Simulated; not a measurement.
# GdN: from a guess to a relaxed structure

The task: take a trial cell of GdN to zero force and stress.

Computed with an electronic-structure code (DFT PBE, scalar-relativistic, plane waves, PAW, unless a step's input says otherwise).

### 1 The structure to begin with

Symmetry: P4/mmm, No. 123, tetragonal system. Conventional cell: a = 2.993 Å, b = 2.993 Å, c = 3.966 Å, α = 90.00°, β = 90.00°, γ = 90.00°. Gd (site symmetry 4/mmm) has 8 N at 2.90 Å and 4 Gd at 2.99 Å as nearest neighbours. Around N (site symmetry 4/mmm) lie 8 Gd at 2.90 Å.

As a file:

```cif
data_structure
_symmetry_space_group_name_H-M 'P4/mmm'
_symmetry_Int_Tables_number 123
_cell_length_a 2.9929
_cell_length_b 2.9929
_cell_length_c 3.9659
_cell_angle_alpha 90.000
_cell_angle_beta 90.000
_cell_angle_gamma 90.000
_cell_volume 35.53
loop_
_atom_site_label
_atom_site_type_symbol
_atom_site_symmetry_multiplicity
_atom_site_Wyckoff_symbol
_atom_site_fract_x
_atom_site_fract_y
_atom_site_fract_z
_atom_site_occupancy
Gd1 Gd 1 d 0.50000 0.50000 0.50000 1
N1 N 1 a 0.00000 0.00000 0.00000 1
```

Recipe of the guess: species swapped into a database cell of ZrHg (P4/mmm, No. 123), with Gd on the Zr sites and N on the Hg sites. Its size is a rough estimate.

### 2 Probe: one point on a coarse mesh

input.yaml

```yaml
crystal:
  lattice:
    - [2.99294454, 0.0, 0.0]
    - [0.0, 2.99294454, 0.0]
    - [0.0, 0.0, 3.96586547]
  atoms:
    - { symbol: Gd, position: [0.5, 0.5, 0.5], spin: 7.0 }
    - { symbol: "N", position: [0.0, 0.0, 0.0] }
basis:
  ecutwfc: 420
kpoints:
  mp_grid: { grid: [6, 6, 4] }
hamiltonian:
  xc: pbe
scf:
  occupations: { method: gaussian, width: 0.1 }
  lower_state_search: "off"
output:
  forces: true
  stress: true
  eigenvalues: true
  populations: true
magnetization:
  spin_polarized: true
```

Run with:

```sh
$ dft run input.yaml --threads 1 --pin off --max-ram 2560MiB --backend cpu --events-out ev --progress --plain --runs-dir out
```

The log of the run, cut to the lines that bear on the results:

```text
[...]
SCF converged after 21 iterations
Magnetization: 7.0329 μB (15.0165 up, 7.9835 down)
Absolute magnetization: 7.7025 μB (∫|ρ↑−ρ↓|, with the PAW one-centre terms)
Spin contamination: 0.2750 ħ² per cell (⟨S²⟩ above its minimum at these occupations)
Per-site moments (μB) at R_I (Å): [(7.100973078295439, 1.1963126372882424), (-0.3310050048647652, 1.1963126372882424)]
Free energy (F): -9715.676574 eV
[...]
E sigma→0 (E₀):  -9715.673002 eV
Entropy (-TS):   -0.007142 eV (-3.571 meV/atom)
Fermi energy:    12.801450 eV
[...]
--- Forces (eV/Å), atoms counted from 1 ---
  atom   1  Gd     0.00000000     0.00000000     0.00000000
  atom   2  N     -0.00000000     0.00000000     0.00000000
[...]
--- Stress (GPa, compression-positive) ---
        4.282251       0.000000       0.000000
        0.000000       4.282251       0.000000
        0.000000       0.000000     -55.988438
  P = ⅓ Tr σ = -15.8080 GPa (-158.080 kbar)
--- Band table (eV; the first three rows and the last of 60) ---
  k-point 0 ↑: bands = ["-32.5793", "-9.7401", "-9.2095", "-9.2095", "-0.1067", "8.1025", "8.1325", "8.1413", "8.1413", "8.3330", "8.3330", "8.3640", "10.8056", "11.1723", "11.4875", "13.5711", "13.5711", "15.6223", "18.2680"]
[...]
--- Löwdin populations: 2 sites ---
  site symbol       q [e]    m [muB]
     0     Gd     17.3416     7.3842
     1      N      5.6082    -0.3551
  spilling = 0.002183 (of n_electrons = 23.000000)
```

It took 13 s on 1 thread of AMD EPYC (Zen 3), shared host; peak memory 0.34 GiB.

Per atom:

```csv
atom,moment in the atom's sphere (μB),Löwdin electrons
Gd1,7.10,17.34
N2,-0.33,5.61
```

From the probe: pressure -15.8 GPa, largest force 0.00 eV/Å, gap on this mesh none (metal). A guess like this is first relaxed loosely on the coarse mesh.

### 3 A loose first relaxation

Changes to input.yaml since step 2:

```diff
@@ -24 +24,6 @@
   spin_polarized: true
+relax:
+  adjacent_minimum: "off"
+  f_tol: 0.04
+  max_steps: 70
+  cell: { stress_tol: 0.4 }
```

Run with:

```sh
$ dft run input.yaml --threads 1 --pin off --max-ram 2560MiB --backend cpu --events-out ev --progress --plain --runs-dir out
```

The log of the run:

```text
Warning: RAYON_NUM_THREADS=1 ignored (pool sized by the plan → 1); use --threads N
Gd: projections on atomic orbitals take those of the free atom [Kr 4d10] 4f7 5s2 5p6 5d1 6s2, of charge +0.00 (hamiltonian.pseudopotentials.projection_atoms); the dataset's partial waves leave at most 2.5e-4 of an orbital's norm unspanned inside its sphere
Engine: dft, x86_64-unknown-linux-gnu
Pseudopotentials: kind: paw
Pseudopotential: Gd, paw, valence charge 18, recommended cutoff 420 eV (normal), Gd.paw
Pseudopotential: N, paw, valence charge 5, recommended cutoff 420 eV (normal), N.paw
Functional definition: PBE
  parameter kappa = 0.804
  parameter beta = 0.06672455060314922
  exchange = pbe_x(kappa = kappa, mu = beta*pi^2/3)
  correlation = pbe_c(beta = beta)
Crystal: 2 atoms, lattice volume = 35.525 Å³
Basis set: ecut = 420 eV, 669 PW (Γ), exchange–correlation on 48×48×54 points (8 copies of the dense FFT grid, shifted against one another)
Bands: 19, of which v1, the nominal top of the filled ones, is band 12 counted from 1 (11 counted from 0)
Symmetry: 16 space group operations
Space group: P4/mmm (ITA 123), of the structure as read, at distance tolerance 3.3e-5 Å
Magnetic group: BNS 123.339 (UNI 999), of the structure as read, at distance tolerance 3.3e-5 Å
k-points: 30 of 144
Non-local potential: Gd, projectors of the file, l = 0: 3, l = 1: 2, l = 2: 2, l = 3: 3
Non-local potential: N, projectors of the file, l = 0: 2, l = 1: 2, l = 2: 1
PAW form: soft (Blöchl's): semilocal exchange-correlation on the pseudo side does not see the compensation charge
PAW one-centre angular grid: Gd, 590 points (default); XC on 64 Gauss nodes
PAW one-centre angular grid: N, 110 points (default); XC on 64 Gauss nodes
Initial density: superposition of atomic densities (chi_scale 0.1, normalization cell, long waves kept (reshape's long-wave potential 0.00 eV rms))
Starting moments: Σ|m| = 7 μB on 1 of 2 sites
Initial wavefunctions: pseudopotential atomic-orbital guess
Functional: x = pbe(κ = 0.804, μ = 0.2195149727645171), c = pbe(β = 0.06672455060314922)
SCF iter   1: F=—  HF=-9714.578488 eV  |F-HF|=—  |Δ(HF+E_count)|=         —  Δρ=2.43e-1 (↑2.43e-1 ↓1.35e-1)  dr2=3.82e1  dr2_m=6.59e0  M=5.845 μB ∫|m|=5.884 μB  β_m=0.11  ethr=3.10e-3  ⟨swp⟩=5.2  Hψ=5016  notcnv=0
Mixer restart at iter 1: flushing history
preconditioner: auto → none  [metal: Δε(μ)=0.001 eV  Ē_g=10.817 eV  σ=0.100 eV  W_gap=0.01  n_scr=6 (ndim 8)  ℏωp=28.5 eV  f_vac=0.000  D(μ)=10.70/eV (n_scr^D=244)  sad-step TF]
SCF iter   2: F=—  HF=-9713.680038 eV  |F-HF|=—  |Δ(HF+E_count)|=   8.98e-1  Δρ=2.67e-1 (↑1.92e-1 ↓2.67e-1)  dr2=1.49e0  dr2_m=1.71e1  M=7.496 μB ∫|m|=7.638 μB  β_m=0.28  ethr=3.10e-3  ⟨swp⟩=3.2  Hψ=2827  notcnv=0  defer=44
Mixer restart at iter 2: flushing history
SCF iter   3: F=—  HF=-9713.162869 eV  |F-HF|=—  |Δ(HF+E_count)|=   5.17e-1  Δρ=1.86e-1 (↑1.43e-1 ↓1.86e-1)  dr2=7.07e-1  dr2_m=8.70e0  M=7.351 μB ∫|m|=7.501 μB  β_m=0.72  ethr=3.10e-3  ⟨swp⟩=2.3  Hψ=2685  notcnv=0  defer=77
Mixer restart at iter 3: flushing history
SCF iter   4: F=—  HF=-9712.009675 eV  |F-HF|=—  |Δ(HF+E_count)|=    1.15e0  Δρ=5.98e-2 (↑4.53e-2 ↓5.98e-2)  dr2=7.10e-2  dr2_m=8.80e-1  M=7.121 μB ∫|m|=7.336 μB  β_m=1.00  ethr=3.07e-3  ⟨swp⟩=2.4  Hψ=2191  notcnv=0  defer=77
SCF iter   5: F=—  HF=-9712.895115 eV  |F-HF|=—  |Δ(HF+E_count)|=   8.85e-1  Δρ=2.13e-2 (↑6.34e-3 ↓2.13e-2)  dr2=1.33e-1  dr2_m=3.70e-2  M=7.120 μB ∫|m|=7.449 μB  β_m=0.30  ethr=3.09e-4  ⟨swp⟩=2.0  Hψ=2413  notcnv=0  defer=79
Mixer restart at iter 5: flushing history
spin-set hold released at iteration 5 (site moments contracting): the magnetisation degrees of freedom join the quasi-Newton model from the next iteration; the mixer history was flushed
SCF iter   6: F=—  HF=-9714.373567 eV  |F-HF|=—  |Δ(HF+E_count)|=    1.48e0  Δρ=3.10e-2 (↑1.31e-2 ↓3.10e-2)  dr2=9.35e-1  dr2_m=4.06e-2  M=6.976 μB ∫|m|=7.134 μB  β_m=0.47  ethr=3.09e-4  ⟨swp⟩=2.1  Hψ=2112  notcnv=0  defer=79
SCF iter   7: F=—  HF=-9717.861368 eV  |F-HF|=—  |Δ(HF+E_count)|=    3.49e0  Δρ=8.69e-2 (↑7.63e-2 ↓8.69e-2)  dr2=1.48e1  dr2_m=3.55e-2  M=7.000 μB ∫|m|=7.200 μB  β_m=0.27  ethr=3.09e-4  ⟨swp⟩=4.3  Hψ=3659  notcnv=0  defer=41  recentre
SCF iter   8: F=—  HF=-9715.646885 eV  |F-HF|=—  |Δ(HF+E_count)|=    2.21e0  Δρ=4.35e-2 (↑7.76e-3 ↓4.35e-2)  dr2=9.56e-1  dr2_m=1.14e-1  M=7.219 μB ∫|m|=7.566 μB  β_m=0.26  ethr=3.09e-4  ⟨swp⟩=3.6  Hψ=3208  notcnv=0  defer=46
SCF iter   9: F=—  HF=-9715.789519 eV  |F-HF|=—  |Δ(HF+E_count)|=   1.43e-1  Δρ=3.70e-2 (↑4.90e-3 ↓3.70e-2)  dr2=6.92e-1  dr2_m=9.45e-2  M=7.202 μB ∫|m|=7.572 μB  β_m=0.44  ethr=3.09e-4  ⟨swp⟩=2.0  Hψ=2556  notcnv=0  defer=63
SCF iter  10: F=—  HF=-9715.730405 eV  |F-HF|=—  |Δ(HF+E_count)|=   5.91e-2  Δρ=2.90e-2 (↑2.22e-3 ↓2.90e-2)  dr2=3.60e-1  dr2_m=6.68e-2  M=7.173 μB ∫|m|=7.574 μB  β_m=0.72  ethr=3.09e-4  ⟨swp⟩=2.6  Hψ=1938  notcnv=0  defer=63
SCF iter  11: F=—  HF=-9715.687769 eV  |F-HF|=—  |Δ(HF+E_count)|=   4.26e-2  Δρ=1.67e-2 (↑1.60e-3 ↓1.67e-2)  dr2=1.00e-1  dr2_m=2.61e-2  M=7.123 μB ∫|m|=7.586 μB  β_m=0.86  ethr=3.09e-4  ⟨swp⟩=2.9  Hψ=2108  notcnv=0  defer=63
SCF iter  12: F=—  HF=-9715.685337 eV  |F-HF|=—  |Δ(HF+E_count)|=   2.43e-3  Δρ=1.31e-2 (↑9.54e-4 ↓1.31e-2)  dr2=6.90e-2  dr2_m=1.47e-2  M=7.110 μB ∫|m|=7.613 μB  β_m=0.93  ethr=3.09e-4  ⟨swp⟩=1.4  Hψ=1185  notcnv=0  defer=63
SCF iter  13: F=—  HF=-9715.676666 eV  |F-HF|=—  |Δ(HF+E_count)|=   8.67e-3  Δρ=2.33e-3 (↑2.79e-4 ↓2.33e-3)  dr2=2.29e-3  dr2_m=4.27e-4  M=7.072 μB ∫|m|=7.648 μB  β_m=0.96  ethr=3.00e-4  ⟨swp⟩=2.3  Hψ=1684  notcnv=0  defer=63
SCF iter  14: F=—  HF=-9715.676478 eV  |F-HF|=—  |Δ(HF+E_count)|=   1.89e-4  Δρ=3.49e-4 (↑2.74e-4 ↓3.49e-4)  dr2=3.51e-5  dr2_m=2.52e-5  M=7.058 μB ∫|m|=7.658 μB  β_m=0.98  ethr=9.96e-6  ⟨swp⟩=2.6  Hψ=2021  notcnv=0  defer=63
SCF iter  15: F=—  HF=-9715.676513 eV  |F-HF|=—  |Δ(HF+E_count)|=   3.53e-5  Δρ=2.75e-4 (↑2.75e-4 ↓1.54e-4)  dr2=1.82e-5  dr2_m=1.29e-5  M=7.054 μB ∫|m|=7.666 μB  β_m=0.99  ethr=1.53e-7  ⟨swp⟩=2.2  Hψ=1709  notcnv=0  defer=72
SCF iter  16: F=—  HF=-9715.676560 eV  |F-HF|=—  |Δ(HF+E_count)|=   4.74e-5  Δρ=5.44e-4 (↑1.09e-4 ↓5.44e-4)  dr2=2.08e-4  dr2_m=1.82e-5  M=7.050 μB ∫|m|=7.678 μB  β_m=0.73  ethr=7.92e-8  ⟨swp⟩=2.2  Hψ=1603  notcnv=0  defer=72  recentre
SCF iter  17: F=—  HF=-9715.676561 eV  |F-HF|=—  |Δ(HF+E_count)|=   1.07e-6  Δρ=3.65e-4 (↑3.65e-4 ↓2.44e-4)  dr2=1.92e-4  dr2_m=7.72e-6  M=7.047 μB ∫|m|=7.675 μB  β_m=0.47  ethr=7.92e-8  ⟨swp⟩=2.4  Hψ=1561  notcnv=0  defer=72
SCF iter  18: F=—  HF=-9715.676569 eV  |F-HF|=—  |Δ(HF+E_count)|=   7.89e-6  Δρ=1.76e-4 (↑1.50e-4 ↓1.76e-4)  dr2=3.91e-5  dr2_m=3.35e-6  M=7.040 μB ∫|m|=7.690 μB  β_m=0.45  ethr=7.92e-8  ⟨swp⟩=2.2  Hψ=1652  notcnv=0  defer=72
SCF iter  19: F=—  HF=-9715.676572 eV  |F-HF|=—  |Δ(HF+E_count)|=   3.15e-6  Δρ=4.49e-5 (↑2.75e-5 ↓4.49e-5)  dr2=1.34e-7  dr2_m=4.06e-7  M=7.032 μB ∫|m|=7.704 μB  β_m=0.66  ethr=7.92e-8  ⟨swp⟩=2.2  Hψ=1539  notcnv=0  defer=72
SCF iter  20: F=—  HF=-9715.676574 eV  |F-HF|=—  |Δ(HF+E_count)|=   1.09e-6  Δρ=2.76e-5 (↑1.70e-5 ↓2.76e-5)  dr2=4.92e-7  dr2_m=9.07e-8  M=7.034 μB ∫|m|=7.702 μB  β_m=0.66  ethr=4.35e-10  ⟨swp⟩=8.9  Hψ=5973  notcnv=0
SCF iter  21: F=-9715.676574 eV  HF=-9715.676574 eV  |F-HF|=7.42e-8  |Δ(HF+E_count)|=   9.78e-8  Δρ=1.02e-5 (↑5.07e-6 ↓1.02e-5)  dr2=7.39e-8  dr2_m=8.83e-9  M=7.033 μB ∫|m|=7.702 μB  ethr=4.35e-10  ⟨swp⟩=3.1  Hψ=4011  notcnv=0
SCF 1 converged in 21 iterations: F = -9715.676574 eV  dr2 = 7.39e-8
relax step   1: F+E_penalty+E_count = -9715.67657356 eV  Δ(F+E_penalty+E_count) = +0.000e0 eV  max|allowed force component| = 2.722e-29 eV/Å  Δτ_max = 0.0000 Å  P = -15.808 GPa  Ω = 35.525 Å³  (21 SCF iters, dr2 threshold 1.00e-7 eV, accepted)
[... from here on, the SCF cycles and remarks between the steps are left out ...]
relax step   2: F+E_penalty+E_count = -9716.28461397 eV  Δ(F+E_penalty+E_count) = -6.080e-1 eV  max|allowed force component| = 8.086e-30 eV/Å  Δτ_max = 0.0000 Å  P = -15.544 GPa  Ω = 34.064 Å³  energy of the carried Pulay correction = +2.634e-3 eV  (12 SCF iters, dr2 threshold 2.00e-7 eV, accepted)
relax step   3: F+E_penalty+E_count = -9716.83912415 eV  Δ(F+E_penalty+E_count) = -5.545e-1 eV  max|allowed force component| = 1.578e-30 eV/Å  Δτ_max = 0.0000 Å  P = -13.908 GPa  Ω = 32.421 Å³  energy of the carried Pulay correction = +5.776e-3 eV  (13 SCF iters, dr2 threshold 2.00e-7 eV, accepted)
relax step   4: F+E_penalty+E_count = -9717.31069881 eV  Δ(F+E_penalty+E_count) = -4.716e-1 eV  max|allowed force component| = 6.508e-30 eV/Å  Δτ_max = 0.0000 Å  P = -10.654 GPa  Ω = 30.754 Å³  energy of the carried Pulay correction = +9.146e-3 eV  (13 SCF iters, dr2 threshold 2.00e-7 eV, accepted)
relax step   5: F+E_penalty+E_count = -9717.57257973 eV  Δ(F+E_penalty+E_count) = -2.619e-1 eV  max|allowed force component| = 4.930e-30 eV/Å  Δτ_max = 0.0000 Å  P = -12.277 GPa  Ω = 31.076 Å³  energy of the carried Pulay correction = +8.179e-3 eV  (9 SCF iters, dr2 threshold 2.00e-7 eV, accepted)
relax step   6: F+E_penalty+E_count = -9717.71194630 eV  Δ(F+E_penalty+E_count) = -1.394e-1 eV  max|allowed force component| = 3.057e-30 eV/Å  Δτ_max = 0.0000 Å  P = +3.442 GPa  Ω = 27.264 Å³  energy of the carried Pulay correction = +1.685e-2 eV  (9 SCF iters, dr2 threshold 2.00e-7 eV, accepted)
relax step   7: F+E_penalty+E_count = -9717.71829363 eV  Δ(F+E_penalty+E_count) = -6.347e-3 eV  max|allowed force component| = 1.676e-30 eV/Å  Δτ_max = 0.0000 Å  P = -0.765 GPa  Ω = 28.061 Å³  energy of the carried Pulay correction = +1.496e-2 eV  (9 SCF iters, dr2 threshold 2.00e-7 eV, accepted)
relax step   8: F+E_penalty+E_count = -9717.71900368 eV  Δ(F+E_penalty+E_count) = -7.100e-4 eV  max|allowed force component| = 1.676e-30 eV/Å  Δτ_max = 0.0000 Å  P = -0.044 GPa  Ω = 27.918 Å³  energy of the carried Pulay correction = +1.530e-2 eV  (6 SCF iters, dr2 threshold 2.00e-7 eV, accepted)
relax step   9: F+E_penalty+E_count = -9717.71600315 eV  Δ(F+E_penalty+E_count) = +3.001e-3 eV  max|allowed force component| = 1.578e-30 eV/Å  Δτ_max = 0.0000 Å  P = -0.263 GPa  Ω = 27.918 Å³  stress off target by 3.63e-1 GPa  SCF on the basis re-selected at this cell (its energy is not comparable with the rows above)  (6 SCF iters)
basis re-selected at this cell: Δ(F+E_penalty+E_count) = +3.001e-3 eV, ΔP = -0.219 GPa vs the last step (what re-selecting the basis moved, of the pressure what is left beyond the Pulay correction that the steps carried, after the strain that the cell walked since its last selection, with what the two solves' SCF thresholds leave and, on support functions, any second-order correction that the steps lacked; it is no measure of the basis error at this ecutwfc). The dense FFT grid was sized anew with the basis: this SCF ran on 24×24×24 points, the steps before it on 24×24×27, so part of this shift can come from that change (see relax.cell in the input reference). This SCF's stress stands 3.63e-1 GPa from its target on what of the cell is left free (relax.cell.stress_tol is 4.00e-1 GPa) and its largest allowed force component is 1.58e-30 eV/Å (relax.f_tol is 4.00e-2 eV/Å): within both
SCF converged after 6 iterations
Magnetization: 6.9878 μB (14.9939 up, 8.0061 down)
Absolute magnetization: 7.1166 μB (∫|ρ↑−ρ↓|, with the PAW one-centre terms)
Spin contamination: 0.0694 ħ² per cell (⟨S²⟩ above its minimum at these occupations)
Per-site moments (μB) at R_I (Å): [(6.870800461886086, 1.0837164607716947), (-0.06139285750719566, 1.0837164607716947)]
Free energy (F): -9717.716003 eV
Harris-Foulkes:  -9717.716003 eV  (|F-HF|=6.49e-10)
Internal energy: -9717.712617 eV  (E = F + TS)
E sigma→0 (E₀):  -9717.714310 eV
Entropy (-TS):   -0.003386 eV (-1.693 meV/atom)
Fermi energy:    16.750876 eV
--- Per-component energies (eV) ---
  E_band       = 111.753566
  E_kinetic    = 534.036411
  E_local      = -1742.848682  (includes V_loc(G=0)·N_el)
  E_nonlocal   = 335.927499
  E_hartree    = 719.934869
  E_xc         = -295.123794
  E_vxc        = -331.742347  (∫ρ·V_xc dr)
  E_paw        = -6576.925007  (= ΣΔE_a)
  E_vpaw       = -123.489264  (= ΣTr[D̂ρ^β])
  E_aug_tail   = 0.000090  (compensation charges beyond the density's cutoff)
  E_ewald      = -2692.714004
  E_smearing   = -0.003386  (= −TS)
  E_closure    = 0.000000  (closes the sum)
  Σ components = -9717.716003   (vs F -9717.716003, Δ=0.00e0)
--- Forces (eV/Å), atoms counted from 1 ---
  atom   1  Gd     0.00000000     0.00000000     0.00000000
  atom   2  N      0.00000000     0.00000000     0.00000000
  max |Σ_I F_I| component: 3.16e-30 eV/Å
--- Stress (GPa, compression-positive) ---
       -0.213374       0.000000       0.000000
        0.000000      -0.213374       0.000000
        0.000000       0.000000      -0.363088
  P = ⅓ Tr σ = -0.2633 GPa (-2.633 kbar)
--- Band table (eV; the first three rows and the last of 60) ---
  k-point 0 ↑: bands = ["-27.8276", "-4.5049", "-4.5049", "-4.4957", "3.2309", "12.9551", "12.9551", "12.9602", "12.9780", "12.9780", "12.9788", "13.2036", "15.7725", "15.7792", "17.1014", "17.1014", "17.1106", "21.1984", "24.1139"]
  k-point 1 ↑: bands = ["-27.7440", "-5.5068", "-4.4113", "-4.4113", "4.1107", "12.7594", "12.9081", "12.9931", "12.9931", "13.0582", "13.0582", "13.1793", "13.8846", "16.2845", "16.2976", "16.2976", "19.5171", "23.5949", "24.1211"]
  k-point 2 ↑: bands = ["-27.6584", "-6.3554", "-4.3153", "-4.3153", "5.0138", "11.8828", "12.8497", "12.9083", "13.0204", "13.0204", "13.1555", "13.2004", "13.2004", "15.4813", "15.4813", "16.8641", "22.9333", "24.2816", "24.2816"]
  k-point 29 ↓: bands = ["-24.2410", "-3.4787", "-3.4787", "-3.4732", "5.1141", "12.1903", "12.1973", "12.1973", "18.1216", "18.1216", "18.1237", "18.3921", "18.4217", "18.4239", "18.4239", "25.2724", "25.2724", "25.2729", "28.7683"]
--- Relaxed structure (8 steps of the walk, 8 accepted, 1 SCFs on fresh bases) ---
  F+E_penalty+E_count = -9717.71600315 eV   max|allowed force component| = 1.578e-30 eV/Å   (the final SCF, on the basis selected at the relaxed cell)
  cell:  # Å, volume = 27.9179 Å³
    - [3.0343444473542314, 9.643989723069953e-34, 0.0]
    - [2.6301790153827145e-34, 3.0343444473542314, 0.0]
    - [0.0, 0.0, 3.032168626579487]
  atoms:
    - { symbol: Gd, position: [0.5, 0.5, 0.49999999999999994] }
    - { symbol: N, position: [3.3894768553233336e-36, -4.8701637318666666e-37, 0.0] }
--- Löwdin populations: 2 sites ---
  site symbol       q [e]    m [muB]
     0     Gd     17.3163     7.0491
     1      N      5.6383    -0.0600
  spilling = 0.001973 (of n_electrons = 23.000000)
```

It took 80 s on 1 thread of AMD EPYC (Zen 3), shared host; peak memory 0.35 GiB.

Relaxation path:

| step | E - E(step 1) (eV/cell) | largest force component (eV/Å) | pressure (GPa) | volume (Å³) |
| --- | --- | --- | --- | --- |
| 1 | 0.0000 | 0.0000 | -15.81 | 35.53 |
| 2 | -0.6080 | 0.0000 | -15.54 | 34.06 |
| 3 | -1.1626 | 0.0000 | -13.91 | 32.42 |
| 4 | -1.6341 | 0.0000 | -10.65 | 30.75 |
| 5 | -1.8960 | 0.0000 | -12.28 | 31.08 |
| 6 | -2.0354 | 0.0000 | 3.44 | 27.26 |
| 7 | -2.0417 | 0.0000 | -0.76 | 28.06 |
| 8 | -2.0424 | 0.0000 | -0.04 | 27.92 |
| 9 | -2.0394 | 0.0000 | -0.26 | 27.92 |

Step 1 is the start. Step 9 repeats the geometry before it on a plane-wave basis chosen anew for that cell, so its energy need not be comparable with the rows above.

|  | before | after | change |
| --- | --- | --- | --- |
| a (Å) | 2.993 | 3.034 | +1.4 % |
| b (Å) | 2.993 | 3.034 | +1.4 % |
| c (Å) | 3.966 | 3.032 | -23.5 % |
| volume (Å³/atom) | 17.76 | 13.96 | -21.4 % |
| shortest distance (Å) | 2.900 | 2.627 | -9.4 % |
| space group (0.01 Å) | P4/mmm | Pm-3m | changed |

The run keeps the 16 symmetry operations of the start, so it could not have lowered the symmetry.

Site by site:

```csv
atom,moment in the atom's sphere (μB),Löwdin electrons
Gd1,6.87,17.32
N2,-0.06,5.64
```

(Continued in part 2 of 3.)
